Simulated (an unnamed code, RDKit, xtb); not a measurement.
**C3H9BN2O: which of the isomers drawn lies lowest?**

A sample of isomers of C3H9BN2O is drawn. Aim: find which of them has the lowest free energy at 298.15 K, then its properties. The sample is small against all isomers, and the most stable one of this formula need not be in it.

The funnel: GFN2-xTB relaxations, single points with a density functional, relaxations at PBE-D3(BJ)/def2-SVP, harmonic vibrations (at GFN2-xTB), and a last energy at a higher level. All values are calculated.

**1. Drawing up candidates**

Isomers were taken from a list of plausible structures; this is a sample, not all of them. That gives 9 candidates.

```csv
label,SMILES,spin
c256,C=C(CO)B(N)N,singlet
c340,CNBNC(C)=O,singlet
c528,CCN(BN)C=O,singlet
c586,CC(=O)N(C)BN,singlet
c611,C=C(OC)B(N)N,singlet
c711,CNB(C)NC=O,singlet
c734,C[C@H](C#N)O[BH2-][NH3+],singlet
c892,CN(C)BNC=O,singlet
c962,C[NH2+][B@H-](C#N)OC,singlet
```

Candidates are built by distance geometry, with a force field where one applies, in up to four conformers (letters a to d).

Q: Predict the outcome of this search (final energies at CCSD(T)/def2-SVP + MP2/def2-TZVPP - MP2/def2-SVP).

| quantity | value |
| --- | --- |
| lowest structure found | CNB(C)NC=O, singlet |
| next finalist | CNBNC(C)=O, singlet, 3.5 kcal/mol higher in G |
| share at equilibrium, among the finalists | 99.7 % |

The search ends on `CNB(C)NC=O`. The margin of 3.5 kcal/mol over the next finalist is beyond the usual error of the last level; it says nothing of structures that weren't ranked. HF/STO-3G, r2SCAN-D4/def2-SVP, PBE-D3(BJ)/def2-SVP, HF/def2-SVP and MP2/def2-SVP already put its bonding pattern lowest among the structures in one piece; GFN2-xTB favours the singlet CNBNC(C)=O. 5 minima inside the window were never screened. The search is not exhaustive (a finite list of starts, one conformer a finalist), so a lower isomer can't be ruled out. Only 9 drawn patterns were tried, so whole families of isomers are missing, and the result ranks this sample alone.
